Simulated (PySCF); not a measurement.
# 1-cyclopentene-1-carbaldehyde: a tour of settings

Aim: see how 1-cyclopentene-1-carbaldehyde (`O=CC1=CCCC1`) answers to the choice of functional, basis, grid and SCF options.

Programs: PySCF 2.14.0, with density-fitted response routines of our own. Each step states its level of theory. These are calculated values for one molecule in the gas phase, unless marked as measured. Atoms count from 0, in the outputs and in this text.

### Step 1. The starting structure

15 atoms, charge 0, multiplicity 1; geometry from: GFN2-xTB.

Bonds of the start (Å): O0–C1 1.21, C1–C2 1.45, C2–C3 1.34, C3–C4 1.49, C4–C5 1.54, C5–C6 1.54, C6–C2 1.50, C1–H7 1.11, C3–H8 1.08, C4–H9 1.09, C4–H10 1.09, C5–H11 1.09, C5–H12 1.09, C6–H13 1.09, C6–H14 1.09.

### Step 2. NMR shieldings: OLYP/def2-SVP

Job settings and geometry (Å):

```
{"job": {"kind": "nmr", "xc": "OLYP", "basis": "def2-SVP", "pop": false, "scf": {"damp": 0.1}}, "charge": 0, "multiplicity": 1}
O      3.127738     0.341967    -0.013130
C      2.270890    -0.487589    -0.199162
C      0.839411    -0.249806    -0.118773
C     -0.120449    -1.153633    -0.342339
C     -1.485582    -0.571875    -0.191866
C     -1.230379     0.800317     0.458187
C      0.257316     1.098244     0.210999
H      2.534728    -1.535043    -0.452563
H      0.033859    -2.182356    -0.621911
H     -1.951700    -0.472889    -1.176957
H     -2.136739    -1.207557     0.409841
H     -1.877974     1.573194     0.049136
H     -1.418653     0.736322     1.530180
H      0.404166     1.771608    -0.636643
H      0.748955     1.547084     1.073086
```

Method: GIAO OLYP/def2-SVP NMR shielding, non-relativistic, gas phase.

Started as:

```sh
$ OMP_NUM_THREADS=1 python probes_run.py task.json out
```

One launch serves the whole session: the jobs run in the order shown.

What it wrote:

```text
damping 0.10 in the first 6 cycles
final grid: 121432 points
cycle   1  E = -308.1457687502  dE =  8.279e-01  |g| = 8.693e-01  |ddm| = 4.254e+00
cycle   2  E = -307.3263019737  dE =  8.195e-01  |g| = 2.055e+00  |ddm| = 4.746e+00
cycle   3  E = -306.3086758785  dE =  1.018e+00  |g| = 2.974e+00  |ddm| = 5.986e+00
cycle   4  E = -295.9012636316  dE =  1.041e+01  |g| = 4.542e+00  |ddm| = 1.372e+01
cycle   5  E = -239.6405118964  dE =  5.626e+01  |g| = 1.144e+01  |ddm| = 2.553e+01
cycle   6  E = -185.0009925665  dE =  5.464e+01  |g| = 1.622e+01  |ddm| = 4.166e+01
cycle   7  E = -38.4991804335  dE =  1.465e+02  |g| = 1.695e+01  |ddm| = 4.638e+01
cycle   8  E = -204.9929172415  dE = -1.665e+02  |g| = 1.387e+01  |ddm| = 7.430e+01
cycle   9  E = -255.2315574771  dE = -5.024e+01  |g| = 9.199e+00  |ddm| = 7.796e+01
cycle  10  E = -249.3704141152  dE =  5.861e+00  |g| = 9.272e+00  |ddm| = 4.391e+01
[... 4 cycles left out ...]
cycle  15  E = -308.3052649115  dE = -1.547e-01  |g| = 2.136e-01  |ddm| = 1.064e+00
cycle  16  E = -308.3122213677  dE = -6.956e-03  |g| = 1.466e-01  |ddm| = 3.675e-01
cycle  17  E = -308.3150949525  dE = -2.874e-03  |g| = 9.251e-02  |ddm| = 2.342e-01
cycle  18  E = -308.3173785580  dE = -2.284e-03  |g| = 3.385e-02  |ddm| = 1.331e-01
cycle  19  E = -308.3176465314  dE = -2.680e-04  |g| = 8.607e-03  |ddm| = 4.087e-02
cycle  20  E = -308.3176651394  dE = -1.861e-05  |g| = 3.374e-03  |ddm| = 1.647e-02
cycle  21  E = -308.3176678207  dE = -2.681e-06  |g| = 1.117e-03  |ddm| = 6.705e-03
cycle  22  E = -308.3176681452  dE = -3.245e-07  |g| = 2.013e-04  |ddm| = 1.733e-03
cycle  23  E = -308.3176681540  dE = -8.779e-09  |g| = 5.969e-05  |ddm| = 3.265e-04
cycle  24  E = -308.3176681548  dE = -8.529e-10  |g| = 2.091e-05  |ddm| = 1.257e-04
converged SCF energy = -308.3176681548

GIAO shielding tensors (ppm)
atom      isotropic    diamagn.    paramagn.     s11        s22        s33       span
  0 O     -281.092     394.499    -675.591   -896.077   -323.344    376.145   1272.222
  1 C       17.821     246.901    -229.080    -56.222      6.293    103.393    159.615
  2 C       50.886     261.688    -210.802    -27.298     50.458    129.498    156.796
  3 C       46.630     252.618    -205.988    -41.903     32.123    149.670    191.574
  4 C      154.406     251.791     -97.386    133.414    156.319    173.485     40.071
  5 C      166.250     249.045     -82.795    140.467    177.455    180.829     40.363
  6 C      159.504     249.832     -90.329    137.498    164.387    176.625     39.128
  7 H       21.843      28.534      -6.691     19.781     20.900     24.849      5.068
  8 H       25.361      34.031      -8.670     24.003     25.472     26.608      2.605
  9 H       29.079      30.458      -1.379     25.007     27.641     34.588      9.581
 10 H       29.159      29.951      -0.793     25.067     27.716     34.692      9.625
 11 H       29.895      30.062      -0.166     25.739     28.419     35.528      9.788
 12 H       30.071      31.408      -1.337     24.949     29.102     36.161     11.212
 13 H       29.348      31.534      -2.186     25.117     28.167     34.758      9.641
 14 H       29.184      31.538      -2.355     24.750     28.138     34.662      9.912
```

Wall time 59 s (1 thread of Arm Neoverse N1, shared host); peak memory 0.61 GiB.

Shifts follow as δ = σ(reference) − σ, with reference shieldings (ppm) from runs at the same level and on the same kind of geometry: 1H TMS 31.82, 13C TMS 191.9, 17O H2O 342.1. The references are single molecules in the gas phase, so shifts against H2O, NH3, PH3, H3PO4 or CFCl3 are not on the usual liquid scales and can be off by tens of ppm. Atoms listed in one row are averaged.

| atoms | environment | σ (ppm) | δ (ppm) |
| --- | --- | --- | --- |
| C1 | aldehyde carbonyl carbon | 17.8 | 174.1 |
| C3 | β carbon of a C=C–C=O unit | 46.6 | 145.3 |
| C2 | α carbon of a C=C–C=O unit | 50.9 | 141.0 |
| C4 | allylic sp3 CH2 | 154.4 | 37.5 |
| C6 | allylic sp3 CH2 | 159.5 | 32.4 |
| C5 | sp3 CH2 in a ring | 166.3 | 25.7 |
| H7 | hydrogen on an aldehyde carbonyl carbon | 21.84 | 9.98 |
| H8 | hydrogen on a β carbon of a C=C–C=O unit | 25.36 | 6.46 |
| H9, H10 | hydrogen on an allylic sp3 CH2 | 29.12 | 2.70 |
| H13, H14 | hydrogen on an allylic sp3 CH2 | 29.27 | 2.55 |
| H11, H12 | hydrogen on an sp3 CH2 in a ring | 29.98 | 1.84 |
| O0 | aldehyde oxygen | -281.1 | 623.2 |

Ring of atoms C2, C3, C4, C5, C6: NICS(0) -1.1, NICS(1) -2.4, NICS(1)zz -1.3 ppm (means of both faces).

The fields below are evaluated on a grid from the run's orbitals.

Frontier orbitals at OLYP/def2-SVP, with the share of their density that lies nearest to each atom:

| orbital | energy (eV) | lies on |
| --- | --- | --- |
| HOMO | -5.36 | O0 70 %; H7 14 %; C2 8 % |
| LUMO | -2.25 | C1, C3 about 25 % each; O0 23 %; C2 11 % |

ELF in a plane through or near 9 of the atoms.

Ten even steps from '0' (0.00) to '9' (1.00):
```
0000000000000000000000000000
0000000000000000000000000000
0000000000000000000000000000
0000000000000000000000000000
0000000000024310000000000000
0000012200147741001220000000
0001368860048864237873000000
0004688970036128668985000000
0016892561258559145862000000
0005778836746835546410000000
0000004356722623777300000000
0000028985558648244510000000
0000399991035439538740000000
0000399980059875347640000000
0000037610499982002210000000
0000000000599981000000000000
0000000000048840000000000000
0000000000000000000000000000
0000000000000000000000000000
0000000000000000000000000000
```
The map spans 11.3 Å across and 9.7 Å up, centred on the molecule. Atoms in the plane (x, y in Å): O0 (-3.0, 0.8), C1 (-2.3, -0.1), C2 (-0.9, -0.1), C3 (-0.1, -1.2), C4 (1.4, -0.8), C5 (1.4, 0.7), C6 (-0.1, 1.1), H7 (-2.8, -1.2), H8 (-0.4, -2.2).

log10 of the density (e/Å³) in the same plane.

Ten even steps from ' ' (-4.0) to '@' (1.8):
```
                                                        
                                                        
                        ......                          
                  ....::::::::::....                    
          ..::::::::----======----::::::::..            
      ..::--====----====++++++====--==----::..          
    ::--==++****++====++**##****++++++++==--::..        
    ::==++**####**++++++**%%##**********++==::..        
  ..--==++##@@%%##******########%%@@##**++==::..        
    --==++**################****####****==--::..        
    ..--==++**##@@####%%%%##****####**++==--::          
    ..::--++**####******########%%@@##**==--::..        
    ..::--++**##**++++**##@@%%########**++--::..        
    ..::--==++++++====++**####********++==--::          
      ..::----------==++**##**++========--::..          
        ....::::::--====++++++==------::::..            
              ......::--------::........                
                    ..::::::::..                        
                                                        
                                                        
```
The map spans 11.3 Å across and 9.7 Å up, centred on the molecule. Atoms in the plane (x, y in Å): O0 (-3.0, 0.8), C1 (-2.3, -0.1), C2 (-0.9, -0.1), C3 (-0.1, -1.2), C4 (1.4, -0.8), C5 (1.4, 0.7), C6 (-0.1, 1.1), H7 (-2.8, -1.2), H8 (-0.4, -2.2).

On the surface of density 0.002 e/bohr³ the electrostatic potential runs from -1.66 V near O0 to 0.98 V near H8.

### Step 3. Nuclear shieldings: B3LYP/6-31++G**

The job, as its differences from that of step 2:

```diff
@@ -1,2 +1,2 @@
-{"job": {"kind": "nmr", "xc": "OLYP", "basis": "def2-SVP", "pop": false, "scf": {"damp": 0.1}}, "charge": 0, "multiplicity": 1}
+{"job": {"kind": "nmr", "xc": "B3LYP", "basis": "6-31++G**", "pop": true}, "charge": 0, "multiplicity": 1}
 O      3.127738     0.341967    -0.013130
```

Method: GIAO B3LYP/6-31++G** NMR shielding, non-relativistic, gas phase.

What it wrote:

```text
coarse grid: 12568 points
cycle   1  E = -308.5852679692  dE =  1.065e+00  |g| = 8.004e-01  |ddm| = 5.942e+00
cycle   2  E = -307.9939129310  dE =  5.914e-01  |g| = 1.836e+00  |ddm| = 1.451e+01
cycle   3  E = -308.7160236085  dE = -7.221e-01  |g| = 2.141e-01  |ddm| = 1.302e+01
cycle   4  E = -308.7255313644  dE = -9.508e-03  |g| = 1.091e-01  |ddm| = 1.785e+00
cycle   5  E = -308.7284167836  dE = -2.885e-03  |g| = 2.835e-02  |ddm| = 7.219e-01
cycle   6  E = -308.7285863104  dE = -1.695e-04  |g| = 1.228e-02  |ddm| = 1.323e-01
cycle   7  E = -308.7286258958  dE = -3.959e-05  |g| = 2.216e-03  |ddm| = 8.029e-02
cycle   8  E = -308.7286269630  dE = -1.067e-06  |g| = 7.022e-04  |ddm| = 9.176e-03
final grid: 121432 points
cycle   9  E = -308.6717851916  dE = -2.645e-05  |g| = 6.794e-03  |ddm| = 1.758e-01
cycle  10  E = -308.6717654974  dE =  1.969e-05  |g| = 1.151e-02  |ddm| = 8.570e-02
cycle  11  E = -308.6717957856  dE = -3.029e-05  |g| = 2.617e-03  |ddm| = 5.167e-02
cycle  12  E = -308.6717972532  dE = -1.468e-06  |g| = 2.623e-04  |ddm| = 9.411e-03
cycle  13  E = -308.6717972669  dE = -1.377e-08  |g| = 9.187e-05  |ddm| = 2.727e-03
cycle  14  E = -308.6717972689  dE = -1.993e-09  |g| = 2.231e-05  |ddm| = 3.745e-04
cycle  15  E = -308.6717972690  dE = -8.242e-11  |g| = 1.227e-05  |ddm| = 1.179e-04
converged SCF energy = -308.6717972690

GIAO shielding tensors (ppm)
atom      isotropic    diamagn.    paramagn.     s11        s22        s33       span
  0 O     -255.529     384.832    -640.361   -826.307   -314.290    374.010   1200.317
  1 C       15.793     246.497    -230.705    -61.767      4.258    104.888    166.655
  2 C       48.783     263.819    -215.036    -29.605     48.501    127.454    157.059
  3 C       47.307     259.467    -212.160    -46.893     36.408    152.406    199.299
  4 C      156.866     251.312     -94.445    135.855    159.120    175.624     39.769
  5 C      168.421     243.919     -75.498    143.076    179.944    182.245     39.169
  6 C      162.351     246.550     -84.199    142.145    167.534    177.374     35.229
  7 H       21.706      25.440      -3.733     19.609     21.103     24.407      4.797
  8 H       25.107      29.507      -4.400     23.665     25.080     26.577      2.912
  9 H       29.089      31.862      -2.773     24.799     27.742     34.727      9.928
 10 H       29.178      31.745      -2.567     24.895     27.773     34.867      9.971
 11 H       29.819      31.329      -1.510     25.434     28.486     35.538     10.103
 12 H       29.973      31.279      -1.306     24.501     29.175     36.244     11.743
 13 H       29.285      29.133       0.152     24.836     28.112     34.906     10.070
 14 H       29.079      29.902      -0.823     24.389     28.082     34.765     10.376
```

Wall time 37 s (1 thread of Arm Neoverse N1, shared host); peak memory 0.75 GiB.

This run: δ C1 178.6, C3 147.1, C2 145.6, C4 37.5, H7 10.26, H8 6.86 ppm.

### Step 4. Indirect couplings: LC-wPBE/cc-pVDZ

The job, as its differences from that of step 3:

```diff
@@ -1,2 +1,2 @@
-{"job": {"kind": "nmr", "xc": "B3LYP", "basis": "6-31++G**", "pop": true}, "charge": 0, "multiplicity": 1}
+{"job": {"kind": "j", "xc": "LC-wPBE", "basis": "cc-pVDZ", "scf": {"level_shift": 0.1}, "grid": 3}, "charge": 0, "multiplicity": 1}
 O      3.127738     0.341967    -0.013130
```

Method: LC-wPBE/cc-pVDZ indirect spin-spin coupling, non-relativistic, gas phase.

What it wrote:

```text
final grid: 177256 points
cycle   1  E = -308.2904626054  dE =  1.628e+00  |g| = 8.608e-01  |ddm| = 6.975e+00
cycle   2  E = -308.2723957412  dE =  1.807e-02  |g| = 1.041e+00  |ddm| = 2.597e+00
cycle   3  E = -308.4618194379  dE = -1.894e-01  |g| = 1.196e-01  |ddm| = 1.198e+00
cycle   4  E = -308.4651357403  dE = -3.316e-03  |g| = 2.619e-02  |ddm| = 2.465e-01
cycle   5  E = -308.4654070204  dE = -2.713e-04  |g| = 1.026e-02  |ddm| = 6.948e-02
cycle   6  E = -308.4654625245  dE = -5.550e-05  |g| = 3.005e-03  |ddm| = 2.976e-02
cycle   7  E = -308.4654739679  dE = -1.144e-05  |g| = 1.493e-03  |ddm| = 1.484e-02
cycle   8  E = -308.4654758089  dE = -1.841e-06  |g| = 5.698e-04  |ddm| = 5.621e-03
cycle   9  E = -308.4654760891  dE = -2.802e-07  |g| = 1.463e-04  |ddm| = 2.272e-03
cycle  10  E = -308.4654761150  dE = -2.584e-08  |g| = 4.771e-05  |ddm| = 7.180e-04
cycle  11  E = -308.4654761175  dE = -2.524e-09  |g| = 1.752e-05  |ddm| = 2.120e-04
cycle  12  E = -308.4654761179  dE = -3.780e-10  |g| = 5.461e-06  |ddm| = 8.540e-05
level shift removed, Fock matrix diagonalised once more
converged SCF energy = -308.4654761179

Indirect spin-spin couplings (Hz)
  i      j    bonds     total        FC       PSO       DSO        SD
  0 O    1 C    1     11.372    -7.676    19.119    -0.071         -
  0 O    2 C    2     -1.655    -1.878     0.197     0.025         -
  0 O    3 C    3     -4.129    -3.301    -0.883     0.055         -
  0 O    4 C    4      0.507     0.578    -0.110     0.039         -
  0 O    6 C    3     -0.433    -0.454     0.025    -0.003         -
  0 O    7 H    2     -1.307    -4.808     3.121     0.379         -
  0 O    8 H    4      1.198     1.316    -0.308     0.190         -
  0 O    9 H    5     -1.912    -2.050    -0.005     0.143         -
  0 O   10 H    5     -1.172    -1.311    -0.019     0.158         -
  0 O   13 H    4      1.065     1.002     0.072    -0.009         -
  0 O   14 H    4      0.530     0.476     0.134    -0.080         -
  1 C    2 C    1     73.605    75.443    -2.152     0.313         -
  1 C    3 C    2      0.052    -0.123     0.170     0.005         -
  1 C    4 C    3      5.769     5.703     0.122    -0.056         -
  1 C    5 C    3      2.720     2.719     0.055    -0.054         -
  1 C    6 C    2      0.681     0.734    -0.069     0.015         -
  1 C    7 H    1    161.194   161.216    -1.121     1.100         -
  1 C    8 H    3      4.817     4.790    -0.047     0.074         -
  1 C    9 H    4     -3.808    -3.721     0.133    -0.220         -
  1 C   10 H    4     -2.397    -2.303     0.158    -0.252         -
  1 C   13 H    3      2.167     2.253    -0.047    -0.039         -
  1 C   14 H    3      1.889     2.003    -0.139     0.025         -
  2 C    3 C    1     91.260   100.327    -9.327     0.261         -
  2 C    4 C    2      2.402     2.640    -0.258     0.020         -
  2 C    5 C    2      2.158     2.275    -0.165     0.049         -
  2 C    6 C    1     55.167    55.947    -1.063     0.283         -
  2 C    7 H    2     22.584    23.051    -0.404    -0.063         -
  2 C    8 H    2     -1.548     0.272    -1.444    -0.377         -
  2 C    9 H    3      9.768    10.024    -0.016    -0.241         -
  2 C   10 H    3      8.387     8.641     0.122    -0.376         -
  2 C   11 H    3      4.066     4.304     0.120    -0.358         -
  2 C   12 H    3      0.014     0.127     0.010    -0.123         -
  2 C   13 H    2     -8.955    -9.002    -0.018     0.065         -
  2 C   14 H    2     -6.417    -6.371    -0.072     0.026         -
  3 C    4 C    1     60.108    61.226    -1.350     0.233         -
  3 C    5 C    2      1.857     1.985    -0.155     0.027         -
  3 C    6 C    2      0.184     0.378    -0.202     0.008         -
  3 C    7 H    3      0.146     0.333    -0.282     0.095         -
  3 C    8 H    1    151.525   151.292    -0.687     0.921         -
  3 C    9 H    2    -11.692   -11.683     0.063    -0.072         -
  3 C   10 H    2     -7.810    -7.634    -0.057    -0.119         -
  3 C   11 H    3      3.997     4.278     0.135    -0.416         -
  3 C   12 H    3      0.163     0.309     0.044    -0.190         -
  3 C   13 H    3      7.902     8.177     0.007    -0.283         -
  3 C   14 H    3      7.016     7.288     0.149    -0.421         -
  4 C    5 C    1     48.828    48.512     0.094     0.221         -
  4 C    6 C    2      1.803     1.980    -0.202     0.024         -
  4 C    8 H    2      3.865     4.131     0.033    -0.299         -
  4 C    9 H    1    135.580   134.020     0.656     0.904         -
  4 C   10 H    1    138.685   137.187     0.616     0.882         -
  4 C   11 H    2     -1.687    -1.709     0.164    -0.142         -
  4 C   12 H    2     -2.711    -2.722     0.106    -0.096         -
  4 C   13 H    3     -1.493    -1.399     0.099    -0.193         -
  4 C   14 H    3      3.693     3.838     0.253    -0.398         -
  5 C    6 C    1     51.300    51.020     0.051     0.229         -
  5 C    8 H    3      4.932     5.091     0.316    -0.476         -
  5 C    9 H    2     -2.129    -2.137     0.139    -0.131         -
  5 C   10 H    2     -1.969    -1.996     0.184    -0.156         -
  5 C   11 H    1    135.519   134.083     0.567     0.868         -
  5 C   12 H    1    135.649   134.182     0.572     0.895         -
  5 C   13 H    2     -1.728    -1.732     0.119    -0.115         -
  5 C   14 H    2     -1.810    -1.835     0.157    -0.132         -
  6 C    7 H    3      2.503     2.662     0.250    -0.409         -
  6 C    8 H    3      5.934     6.144     0.300    -0.510         -
  6 C    9 H    3     -1.712    -1.627     0.106    -0.191         -
  6 C   10 H    3      2.766     2.910     0.256    -0.399         -
  6 C   11 H    2     -1.603    -1.630     0.149    -0.122         -
  6 C   12 H    2     -2.720    -2.732     0.087    -0.074         -
  6 C   13 H    1    138.670   137.127     0.567     0.975         -
  6 C   14 H    1    142.171   140.719     0.488     0.964         -
  7 H    8 H    4      0.216    -0.219    -0.859     1.294         -
  7 H   10 H    5     -0.165     0.073     0.611    -0.849         -
  7 H   12 H    5     -0.301     0.012     0.728    -1.040         -
  7 H   13 H    4     -1.043    -0.541     0.994    -1.496         -
  7 H   14 H    4     -1.034    -0.485     1.029    -1.578         -
  8 H    9 H    3      4.001     4.266     0.747    -1.013         -
  8 H   10 H    3      3.590     3.706     0.497    -0.613         -
  8 H   11 H    4     -0.597     0.042     1.316    -1.955         -
  8 H   12 H    4     -0.736    -0.203     1.056    -1.590         -
  8 H   13 H    4     -4.445    -3.800     1.139    -1.784         -
  8 H   14 H    4     -2.862    -2.182     1.259    -1.939         -
  9 H   10 H    2    -18.733   -18.347     1.779    -2.165         -
  9 H   11 H    3      6.064     5.898    -0.092     0.258         -
  9 H   12 H    3      6.142     6.944     1.643    -2.445         -
  9 H   13 H    4      4.832     4.924     0.163    -0.255         -
  9 H   14 H    4      2.751     3.344     1.346    -1.939         -
 10 H   11 H    3      0.295     0.796     1.068    -1.569         -
 10 H   12 H    3      6.679     6.483    -0.160     0.356         -
 10 H   13 H    4      2.864     3.462     1.351    -1.949         -
 10 H   14 H    4      0.349     0.800     1.058    -1.509         -
 11 H   12 H    2    -12.866   -12.404     1.767    -2.229         -
 11 H   13 H    3      6.008     5.824    -0.122     0.306         -
 11 H   14 H    3      0.302     0.778     1.026    -1.502         -
 12 H   13 H    3      6.374     7.158     1.613    -2.397         -
 12 H   14 H    3      6.883     6.653    -0.212     0.442         -
 13 H   14 H    2    -15.779   -15.473     1.616    -1.923         -
```

Run time: 62 s. Hardware: 1 thread of Arm Neoverse N1, shared host; peak memory 0.63 GiB.

The basis is not made for couplings: without tight functions at the nuclei these values are rough.

A choice of the couplings up to four bonds, sorted by the number of bonds, with means over like pairs; isotopes 13C, 1H, 17O:

| pair | bonds | J (Hz) | Fermi contact (Hz) | dihedral (°) |
| --- | --- | --- | --- | --- |
| C1–H7 | 1 | 161.2 | 161.2 | – |
| C3–H8 | 1 | 151.5 | 151.3 | – |
| C6–H13 | 1 | 140.4 | 138.9 | – |
| C4–H9 | 1 | 137.1 | 135.6 | – |
| C5–H11 | 1 | 135.6 | 134.1 | – |
| C2–C3 | 1 | 91.3 | 100.3 | – |
| C1–C2 | 1 | 73.6 | 75.4 | – |
| C3–C4 | 1 | 60.1 | 61.2 | – |
| C2–C6 | 1 | 55.2 | 55.9 | – |
| C2–H7 | 2 | 22.6 | 23.1 | – |
| H9–H10 | 2 | -18.7 | -18.3 | – |
| H13–H14 | 2 | -15.8 | -15.5 | – |
| H11–H12 | 2 | -12.9 | -12.4 | – |
| C3–H9 | 2 | -9.8 | -9.7 | – |
| C2–H13 | 2 | -7.7 | -7.7 | – |
| C4–H8 | 2 | 3.9 | 4.1 | – |
| C2–C4 | 2 | 2.4 | 2.6 | – |
| C4–H11 | 2 | -2.2 | -2.2 | – |
| C2–H9 | 3 | 9.1 | 9.3 | – |
| C3–H13 | 3 | 7.5 | 7.7 | – |
| H11–H13 | 3 | 6.4 | 6.2 | -23 |
| H9–H11 | 3 | 6.4 | 6.2 | 23 |
| C6–H8 | 3 | 5.9 | 6.1 | 178 |
| C1–C4 | 3 | 5.8 | 5.7 | -179 |
| C5–H8 | 3 | 4.9 | 5.1 | 170 |
| C1–H8 | 3 | 4.8 | 4.8 | -1 |
| O0–C3 | 3 | -4.1 | -3.3 | 179 |
| H8–H13 | 4 | -3.7 | -3.0 | – |
| C1–H9 | 4 | -3.1 | -3.0 | – |
| H9–H14 | 4 | 2.8 | 3.4 | – |
| H9–H13 | 4 | 2.6 | 2.9 | – |
| O0–H8 | 4 | 1.2 | 1.3 | – |
| H7–H13 | 4 | -1.0 | -0.5 | – |

Where two rows join the same classes of atoms, they are the two kinds of pair (J and J′ of an AA′XX′ pattern), each a mean over its own pairs alone.

The spin-dipole term was not solved, so all couplings lack that part.

The response was solved for the nuclei of C, H alone, so couplings that need other nuclei can be missing.

Quadrupole couplings from the field gradients of the same density:

| atom | isotope | eQq/h (MHz) | η |
| --- | --- | --- | --- |
| O0 | 17O | 11.9 | 0.43 |

Joined with the shifts from before (OLYP/def2-SVP, unscaled), the couplings predict the line list below for 400 MHz.

1H NMR δ 9.98 (t, J = 1.0 Hz, 1H), 6.46 (quint, J = 3.7 Hz, 1H), 2.70 (m, 2H), 2.55 (m, 2H), 1.84 (m, 2H).

(Continued in part 2 of 2.)
